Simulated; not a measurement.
# MnCu3: from a guess to a relaxed structure, part 2 of 3

Aim: relax a trial structure of MnCu3 and see where it ends.

DFT PBE, scalar-relativistic, plane waves, PAW. Earlier steps stand in the parts before.

### Step 4. Full relaxation

The end of the coarse run is made exact in the group found at a tolerance of 0.06 Å and reduced to its primitive cell.

Input file input.yaml:

```yaml
crystal:
  lattice:
    - [2.5567425656, 0.0, 0.0]
    - [-1.2783712828, 2.2142040128, 0.0]
    - [0.0, 0.0, 8.4948466204]
  atoms:
    - { symbol: Mn, position: [0.6666666667, 0.3333333333, 0.5], spin: 2.41 }
    - { symbol: Cu, position: [0.3333333333, 0.6666666667, 0.7510601001] }
    - { symbol: Cu, position: [0.3333333333, 0.6666666667, 0.2489398999] }
    - { symbol: Cu, position: [0.6666666667, 0.3333333333, 0.0] }
basis:
  ecutwfc: 420
kpoints:
  mp_grid: { grid: [24, 24, 6] }
hamiltonian:
  xc: pbe
scf:
  occupations: { method: gaussian, width: 0.1 }
output:
  forces: true
  stress: true
  eigenvalues: true
  populations: true
  write_density: true
  write_potential: true
  elf: true
  volumetric_format: npy
magnetization:
  spin_polarized: true
relax:
  adjacent_minimum: "off"
  f_tol: 0.01
  max_steps: 80
  cell: { stress_tol: 0.05 }
```

Command:

```
$ dft run input.yaml --threads 1 --pin off --max-ram 2560MiB --backend cpu --events-out ev --progress --plain --runs-dir out
```

Log:

```text
Warning: RAYON_NUM_THREADS=1 ignored (pool sized by the plan → 1); use --threads N
Engine: dft, x86_64-unknown-linux-gnu
Pseudopotentials: kind: paw
Pseudopotential: Mn, paw, valence charge 15, recommended cutoff 420 eV (normal), Mn.paw
Pseudopotential: Cu, paw, valence charge 19, recommended cutoff 420 eV (normal), Cu.paw
Functional definition: PBE
  parameter kappa = 0.804
  parameter beta = 0.06672455060314922
  exchange = pbe_x(kappa = kappa, mu = beta*pi^2/3)
  correlation = pbe_c(beta = beta)
Crystal: 4 atoms, lattice volume = 48.091 Å³
Basis set: ecut = 420 eV, 947 PW (Γ), exchange–correlation on 36×36×120 points (8 copies of the dense FFT grid, shifted against one another)
Bands: 45, of which v1, the nominal top of the filled ones, is band 36 counted from 1 (35 counted from 0)
Symmetry: 12 space group operations
Space group: P-6m2 (ITA 187), of the structure as read, at distance tolerance 3.6e-5 Å
Magnetic group: BNS 187.209 (UNI 1439), of the structure as read, at distance tolerance 3.6e-5 Å
k-points: 244 of 3456 (time reversal used)
Non-local potential: Mn, projectors of the file, l = 0: 3, l = 1: 2, l = 2: 3, l = 3: 1
Non-local potential: Cu, projectors of the file, l = 0: 3, l = 1: 2, l = 2: 3, l = 3: 1
PAW form: soft (Blöchl's): semilocal exchange-correlation on the pseudo side does not see the compensation charge
PAW one-centre angular grid: Mn, 590 points (default); XC on 64 Gauss nodes
PAW one-centre angular grid: Cu, 590 points (default); XC on 64 Gauss nodes
Initial density: superposition of atomic densities (chi_scale 0.1, normalization cell)
Starting moments: Σ|m| = 2.41 μB on 1 of 4 sites
Initial wavefunctions: pseudopotential atomic-orbital guess
Functional: x = pbe(κ = 0.804, μ = 0.2195149727645171), c = pbe(β = 0.06672455060314922)
SCF iter   1: F=—  HF=-23777.187588 eV  |F-HF|=—  |Δ(HF+E_count)|=         —  Δρ=1.79e-1 (↑1.43e-1 ↓1.79e-1)  dr2=5.05e1  dr2_m=2.31e-1  M=2.518 μB ∫|m|=2.622 μB  β_m=0.30  ethr=3.10e-3  ⟨swp⟩=4.9  Hψ=68005  notcnv=0  defer=197
Mixer restart at iter 1: flushing history
preconditioner: auto → Kerker (q_TF=auto, 2.918 Å⁻¹)  [metal: Δε(μ)=0.002 eV  Ē_g=8.141 eV  σ=0.100 eV  W_gap=0.01  n_scr=12 (ndim 8)  ℏωp=33.9 eV  f_vac=0.000  D(μ)=4.70/eV (n_scr^D=64)]
spin=Collinear: Kerker preconditioning applied to the charge; magnetization (m = ρ↑ − ρ↓) channel mixes plain (no charge-response kernel on spin).
SCF iter   2: F=—  HF=-23774.989383 eV  |F-HF|=—  |Δ(HF+E_count)|=    2.20e0  Δρ=2.77e-2 (↑2.59e-2 ↓2.77e-2)  dr2=3.91e0  dr2_m=6.23e-2  M=2.330 μB ∫|m|=2.441 μB  β_m=0.30  ethr=3.10e-3  ⟨swp⟩=3.0  Hψ=49784  notcnv=0  defer=1432
SCF iter   3: F=—  HF=-23774.301432 eV  |F-HF|=—  |Δ(HF+E_count)|=   6.88e-1  Δρ=3.71e-2 (↑3.15e-2 ↓3.71e-2)  dr2=7.36e0  dr2_m=3.49e-2  M=2.368 μB ∫|m|=2.499 μB  β_m=0.38  ethr=3.10e-3  ⟨swp⟩=2.0  Hψ=35555  notcnv=0  defer=1520
SCF iter   4: F=—  HF=-23773.896335 eV  |F-HF|=—  |Δ(HF+E_count)|=   4.05e-1  Δρ=1.80e-2 (↑1.66e-2 ↓1.80e-2)  dr2=2.13e0  dr2_m=1.38e-3  M=2.355 μB ∫|m|=2.515 μB  β_m=0.40  ethr=3.10e-3  ⟨swp⟩=2.2  Hψ=26940  notcnv=0  defer=1536
SCF iter   5: F=—  HF=-23773.802588 eV  |F-HF|=—  |Δ(HF+E_count)|=   9.37e-2  Δρ=1.91e-2 (↑1.71e-2 ↓1.91e-2)  dr2=1.33e0  dr2_m=1.51e-3  M=2.341 μB ∫|m|=2.502 μB  β_m=0.37  ethr=2.95e-3  ⟨swp⟩=2.1  Hψ=29514  notcnv=0  defer=1480
SCF iter   6: F=—  HF=-23773.773634 eV  |F-HF|=—  |Δ(HF+E_count)|=   2.90e-2  Δρ=9.52e-3 (↑7.57e-3 ↓9.52e-3)  dr2=2.03e-1  dr2_m=1.04e-3  M=2.365 μB ∫|m|=2.525 μB  β_m=0.52  ethr=1.84e-3  ⟨swp⟩=2.0  Hψ=25595  notcnv=0  defer=1467
SCF iter   7: F=—  HF=-23773.809652 eV  |F-HF|=—  |Δ(HF+E_count)|=         —  Δρ=9.78e-3 (↑7.24e-3 ↓9.78e-3)  dr2=9.10e-3  dr2_m=3.01e-2  M=2.533 μB ∫|m|=2.690 μB  β_m=0.52  ethr=2.81e-4  ⟨swp⟩=2.7  Hψ=38065  notcnv=0  defer=1458
Mixer restart at iter 7: flushing history
SCF iter   8: F=—  HF=-23773.810039 eV  |F-HF|=—  |Δ(HF+E_count)|=   3.87e-4  Δρ=6.81e-3 (↑4.94e-3 ↓6.81e-3)  dr2=7.25e-3  dr2_m=1.42e-2  M=2.564 μB ∫|m|=2.722 μB  β_m=0.76  ethr=1.26e-5  ⟨swp⟩=2.0  Hψ=31576  notcnv=0  defer=1456
SCF iter   9: F=—  HF=-23773.821186 eV  |F-HF|=—  |Δ(HF+E_count)|=   1.11e-2  Δρ=8.16e-3 (↑7.70e-3 ↓8.16e-3)  dr2=6.66e-2  dr2_m=3.10e-3  M=2.618 μB ∫|m|=2.779 μB  β_m=0.27  ethr=1.01e-5  ⟨swp⟩=2.0  Hψ=42474  notcnv=0  defer=1456  recentre
SCF iter  10: F=—  HF=-23773.809558 eV  |F-HF|=—  |Δ(HF+E_count)|=   1.16e-2  Δρ=3.60e-3 (↑3.13e-3 ↓3.60e-3)  dr2=1.20e-3  dr2_m=4.72e-3  M=2.597 μB ∫|m|=2.757 μB  β_m=0.61  ethr=1.01e-5  ⟨swp⟩=2.0  Hψ=44235  notcnv=0  defer=1446
SCF iter  11: F=—  HF=-23773.809301 eV  |F-HF|=—  |Δ(HF+E_count)|=   2.57e-4  Δρ=1.18e-3 (↑1.18e-3 ↓1.06e-3)  dr2=1.38e-3  dr2_m=5.40e-5  M=2.640 μB ∫|m|=2.803 μB  β_m=0.51  ethr=1.67e-6  ⟨swp⟩=2.0  Hψ=38304  notcnv=0  defer=1441
SCF iter  12: F=—  HF=-23773.809108 eV  |F-HF|=—  |Δ(HF+E_count)|=   1.93e-4  Δρ=3.38e-4 (↑3.38e-4 ↓2.02e-4)  dr2=8.26e-5  dr2_m=5.63e-6  M=2.638 μB ∫|m|=2.801 μB  β_m=0.76  ethr=1.67e-6  ⟨swp⟩=2.0  Hψ=30528  notcnv=0  defer=1441
SCF iter  13: F=—  HF=-23773.809123 eV  |F-HF|=—  |Δ(HF+E_count)|=   1.47e-5  Δρ=2.33e-4 (↑2.33e-4 ↓1.76e-4)  dr2=5.23e-5  dr2_m=1.98e-6  M=2.636 μB ∫|m|=2.799 μB  β_m=0.78  ethr=1.15e-7  ⟨swp⟩=2.0  Hψ=38204  notcnv=0  defer=1442
SCF iter  14: F=—  HF=-23773.809120 eV  |F-HF|=—  |Δ(HF+E_count)|=   2.34e-6  Δρ=2.05e-4 (↑2.05e-4 ↓9.76e-5)  dr2=1.16e-5  dr2_m=7.30e-6  M=2.637 μB ∫|m|=2.800 μB  β_m=0.65  ethr=7.26e-8  ⟨swp⟩=2.0  Hψ=33258  notcnv=0  defer=1441
SCF iter  15: F=—  HF=-23773.809117 eV  |F-HF|=—  |Δ(HF+E_count)|=   3.61e-6  Δρ=3.77e-5 (↑3.77e-5 ↓1.66e-5)  dr2=8.96e-7  dr2_m=1.87e-7  M=2.636 μB ∫|m|=2.800 μB  β_m=0.83  ethr=1.62e-8  ⟨swp⟩=2.0  Hψ=34671  notcnv=0  defer=1441
SCF iter  16: F=—  HF=-23773.809117 eV  |F-HF|=—  |Δ(HF+E_count)|=   3.14e-8  Δρ=1.12e-5 (↑1.12e-5 ↓7.57e-6)  dr2=1.03e-7  dr2_m=2.07e-8  M=2.636 μB ∫|m|=2.800 μB  β_m=0.91  ethr=1.25e-9  ⟨swp⟩=1.3  Hψ=22169  notcnv=0  defer=1441
SCF iter  17: F=-23773.809117 eV  HF=-23773.809117 eV  |F-HF|=1.93e-8  |Δ(HF+E_count)|=   1.57e-8  Δρ=1.91e-6 (↑1.79e-6 ↓1.91e-6)  dr2=1.96e-8  dr2_m=5.59e-11  M=2.636 μB ∫|m|=2.800 μB  ethr=1.39e-10  ⟨swp⟩=11.2  Hψ=144935  notcnv=0
SCF 1 converged in 17 iterations: F = -23773.809117 eV  dr2 = 1.96e-8
relax step   1: F+E_penalty+E_count = -23773.80911681 eV  Δ(F+E_penalty+E_count) = +0.000e0 eV  max|allowed force component| = 3.062e-2 eV/Å  Δτ_max = 0.0000 Å  P = +0.983 GPa  Ω = 48.091 Å³  (17 SCF iters, dr2 threshold 1.00e-7 eV, accepted)
[... 19 lines left out ...]
relax step   2: F+E_penalty+E_count = -23773.81007761 eV  Δ(F+E_penalty+E_count) = -9.608e-4 eV  max|allowed force component| = 1.492e-2 eV/Å  Δτ_max = 0.0020 Å  P = +0.527 GPa  Ω = 48.276 Å³  energy of the carried Pulay correction = -1.188e-4 eV  (11 SCF iters, dr2 threshold 4.00e-7 eV, accepted)
[... 16 lines left out ...]
relax step   3: F+E_penalty+E_count = -23773.81035355 eV  Δ(F+E_penalty+E_count) = -2.759e-4 eV  max|allowed force component| = 1.203e-3 eV/Å  Δτ_max = 0.0020 Å  P = +0.028 GPa  Ω = 48.489 Å³  energy of the carried Pulay correction = -2.556e-4 eV  (11 SCF iters, dr2 threshold 4.00e-7 eV, accepted)
[... 15 lines left out ...]
relax step   4: F+E_penalty+E_count = -23773.81034977 eV  Δ(F+E_penalty+E_count) = +3.774e-6 eV  max|allowed force component| = 3.320e-4 eV/Å  Δτ_max = 0.0002 Å  P = +0.004 GPa  Ω = 48.502 Å³  energy of the carried Pulay correction = -2.639e-4 eV  (11 SCF iters, dr2 threshold 6.60e-9 eV, accepted)
[... 15 lines left out ...]
relax step   5: F+E_penalty+E_count = -23773.81060394 eV  Δ(F+E_penalty+E_count) = -2.542e-4 eV  max|allowed force component| = 3.622e-4 eV/Å  Δτ_max = 0.0000 Å  P = -0.003 GPa  Ω = 48.502 Å³  stress off target by 2.65e-2 GPa  SCF on the basis re-selected at this cell (its energy is not comparable with the rows above)  (11 SCF iters)
basis re-selected at this cell: Δ(F+E_penalty+E_count) = -2.542e-4 eV, ΔP = -0.007 GPa vs the last step (what re-selecting the basis moved, of the pressure what is left beyond the Pulay correction that the steps carried, after the strain that the cell walked since its last selection, with what the two solves' SCF thresholds leave and, on support functions, any second-order correction that the steps lacked; it is no measure of the basis error at this ecutwfc). This SCF's stress stands 2.65e-2 GPa from its target on what of the cell is left free (relax.cell.stress_tol is 5.00e-2 GPa) and its largest allowed force component is 3.62e-4 eV/Å (relax.f_tol is 1.00e-2 eV/Å): within both
SCF converged after 11 iterations
Magnetization: 2.7037 μB (37.3519 up, 34.6481 down)
Absolute magnetization: 2.8785 μB (∫|ρ↑−ρ↓|, with the PAW one-centre terms)
Spin contamination: 0.1246 ħ² per cell (⟨S²⟩ above its minimum at these occupations)
Per-site moments (μB) at R_I (Å): [(2.513440236190417, 1.0569357471022858), (0.04746372628796161, 1.0569357471022858), (0.047463726287961305, 1.0569357471022858), (0.003690460274655542, 1.0569357471022858)]
Free energy (F): -23773.810604 eV
Harris-Foulkes:  -23773.810604 eV  (|F-HF|=2.18e-11)
Internal energy: -23773.796966 eV  (E = F + TS)
E sigma→0 (E₀):  -23773.803785 eV
Entropy (-TS):   -0.013638 eV (-3.410 meV/atom)
Fermi energy:    16.642294 eV
--- Per-component energies (eV) ---
  E_band       = -1292.307689
  E_kinetic    = 1204.197770
  E_local      = -14303.011206  (includes V_loc(G=0)·N_el)
  E_nonlocal   = 1410.280631
  E_hartree    = 6270.009583
  E_xc         = -382.442801
  E_vxc        = -492.350490  (∫ρ·V_xc dr)
  E_paw        = -6287.299483  (= ΣΔE_a)
  E_vpaw       = -1651.444296  (= ΣTr[D̂ρ^β])
  E_aug_tail   = 0.000768  (compensation charges beyond the density's cutoff)
  E_ewald      = -11685.532227
  E_smearing   = -0.013638  (= −TS)
  E_closure    = -0.000000  (closes the sum)
  Σ components = -23773.810604   (vs F -23773.810604, Δ=0.00e0)
--- Forces (eV/Å), atoms counted from 1 ---
  atom   1  Mn     0.00000000    -0.00000000    -0.00000000
  atom   2  Cu     0.00000000    -0.00000000     0.00036224
  atom   3  Cu    -0.00000000    -0.00000000    -0.00036224
  atom   4  Cu     0.00000000    -0.00000000    -0.00000000
  max |Σ_I F_I| component: 8.33e-17 eV/Å
--- Stress (GPa, compression-positive) ---
        0.008629      -0.000000       0.000000
       -0.000000       0.008629       0.000000
        0.000000       0.000000      -0.026499
  P = ⅓ Tr σ = -0.0031 GPa (-0.031 kbar)
--- Band table (eV; the first three rows and the last of 488) ---
  k-point 0 ↑: bands = ["-96.0042", "-96.0041", "-95.8932", "-63.4970", "-53.4108", "-53.4032", "-53.3111", "-53.3111", "-53.3109", "-53.3109", "-53.2509", "-53.2242", "-53.2242", "-32.3252", "-31.9672", "-31.9672", "7.5604", "9.4827", "9.8583", "11.6764", "13.3261", "13.5212", "13.6828", "13.6828", "13.7022", "13.7022", "13.8210", "13.8210", "14.0614", "14.2836", "14.2836", "14.4516", "14.4516", "14.8254", "14.8254", "15.2237", "15.2237", "15.6449", "16.3282", "16.3282", "20.8151", "28.5923", "29.1865", "36.8724", "38.3251"]
[... 3 lines left out ...]
--- Relaxed structure (4 steps of the walk, 4 accepted, 1 SCFs on fresh bases) ---
  F+E_penalty+E_count = -23773.81060394 eV   max|allowed force component| = 3.622e-4 eV/Å   (the final SCF, on the basis selected at the relaxed cell)
  cell:  # Å, volume = 48.5025 Å³
    - [2.5622684778237232, 0.0, 0.0]
    - [-1.2811342389118616, 2.2189895931114285, 0.0]
    - [0.0, 0.0, 8.530683106791138]
  atoms:
    - { symbol: Mn, position: [0.6666666666666667, 0.33333333333333326, 0.5] }
    - { symbol: Cu, position: [0.3333333333333333, 0.6666666666666666, 0.7515502528686535] }
    - { symbol: Cu, position: [0.3333333333333333, 0.6666666666666666, 0.2484497471313466] }
    - { symbol: Cu, position: [0.6666666666666667, 0.33333333333333326, 0.0] }
--- Löwdin populations: 4 sites ---
  site symbol       q [e]    m [muB]
     0     Mn     14.8798     2.6874
     1     Cu     18.7933     0.0273
     2     Cu     18.7933     0.0273
     3     Cu     18.8598    -0.0194
  spilling = 0.009357 (of n_electrons = 72.000000)
```

It took 14 min on 1 thread of Intel Xeon Platinum 8259CL at 2.50GHz (Skylake/Cascade Lake), shared host; peak memory 1 GiB.

Step by step:

| step | energy from step 1 (eV/cell) | largest force component (eV/Å) | pressure (GPa) | volume (Å³) |
| --- | --- | --- | --- | --- |
| 1 | 0.0000 | 0.0306 | 0.98 | 48.09 |
| 2 | -0.0010 | 0.0149 | 0.53 | 48.28 |
| 3 | -0.0012 | 0.0012 | 0.03 | 48.49 |
| 4 | -0.0012 | 0.0003 | 0.00 | 48.50 |
| 5 | -0.0015 | 0.0004 | 0.00 | 48.50 |

Step 1 is the start. Step 5 repeats the geometry before it on a plane-wave basis chosen anew for that cell, so its energy need not be comparable with the rows above.

|  | before | after | change |
| --- | --- | --- | --- |
| a (Å) | 2.557 | 2.562 | +0.2 % |
| b (Å) | 2.557 | 2.562 | +0.2 % |
| c (Å) | 8.495 | 8.531 | +0.4 % |
| volume (Å³/atom) | 12.02 | 12.13 | +0.9 % |
| shortest distance (Å) | 2.557 | 2.562 | +0.2 % |
| space group (0.01 Å) | P-6m2 | P-6m2 | same |

The run keeps the 12 symmetry operations of the start, so it could not have lowered the symmetry.

Per atom:

| atom | moment in the atom's sphere (μB) | Löwdin electrons |
| --- | --- | --- |
| Mn1 | 2.51 | 14.88 |
| Cu2 | 0.05 | 18.79 |
| Cu3 | 0.05 | 18.79 |
| Cu4 | 0.00 | 18.86 |

The Löwdin counts miss 0.67 of the 72 electrons, which the atomic orbitals do not span, so they are no charges.

Density in a lattice plane of the grid's cell (edges 2.56 and 8.53 Å, at 0.333 of the third edge), which holds Mn and Cu.

Ten even steps from ' ' (0.20 e/Å³) to '@' (56.07 e/Å³):
```
          ::..  
                
                
                
                
                
                
                
          ....  
        ..==--..
          ....  
                
                
                
                
                
                
                
          ::..  
        ::@@##..
```
Columns run along the first of these edges and rows up along the second, over one cell in 8 and 20 even steps from the bottom left corner. Atoms in the plane (fractional): Mn at (0.67, 0.50), Cu at (0.67, 0.00).

ELF in the same plane.

Ten even steps from '0' (0.16) to '9' (0.88):
```
00001330
01100000
00001111
00000110
00000110
00001110
10011111
02100000
01004763
01027995
01004763
02100000
10011111
00001110
00000110
00000110
00001111
01100000
00001330
00004982
```
Columns run along the first of these edges and rows up along the second, over one cell in 8 and 20 even steps from the bottom left corner. Atoms in the plane (fractional): Mn at (0.67, 0.50), Cu at (0.67, 0.00).

Both are smooth fields of the valence electrons: close to the nuclei they are not physical.

Spin density (up less down) in a lattice plane of the grid's cell (edges 2.56 and 8.53 Å, at 0.333 of the third edge), which holds Mn and Cu.

Values in e/Å³, 12 rows by 6 columns:
```
 0.00  0.00  0.00  0.00  0.00  0.00
 0.00  0.00  0.00  0.00  0.00  0.00
 0.00  0.00  0.00 -0.01 -0.01 -0.01
-0.01 -0.01 -0.01  0.01  0.01  0.01
 0.06  0.01  0.06  0.25  0.40  0.25
 0.14  0.04  0.16  1.61  4.53  1.51
 0.06  0.01  0.06  0.25  0.40  0.25
-0.01 -0.01 -0.01  0.01  0.01  0.01
 0.00  0.00  0.00 -0.01 -0.01 -0.01
 0.00  0.00  0.00  0.00  0.00  0.00
 0.00  0.00  0.00  0.00  0.00  0.00
 0.00  0.00  0.00  0.01  0.03  0.01
```
Columns run along the first of these edges and rows up along the second, over one cell in 6 and 12 even steps from the bottom left corner. Atoms in the plane (fractional): Mn at (0.67, 0.50), Cu at (0.67, 0.00).

(Part 2 of 3 ends here.)
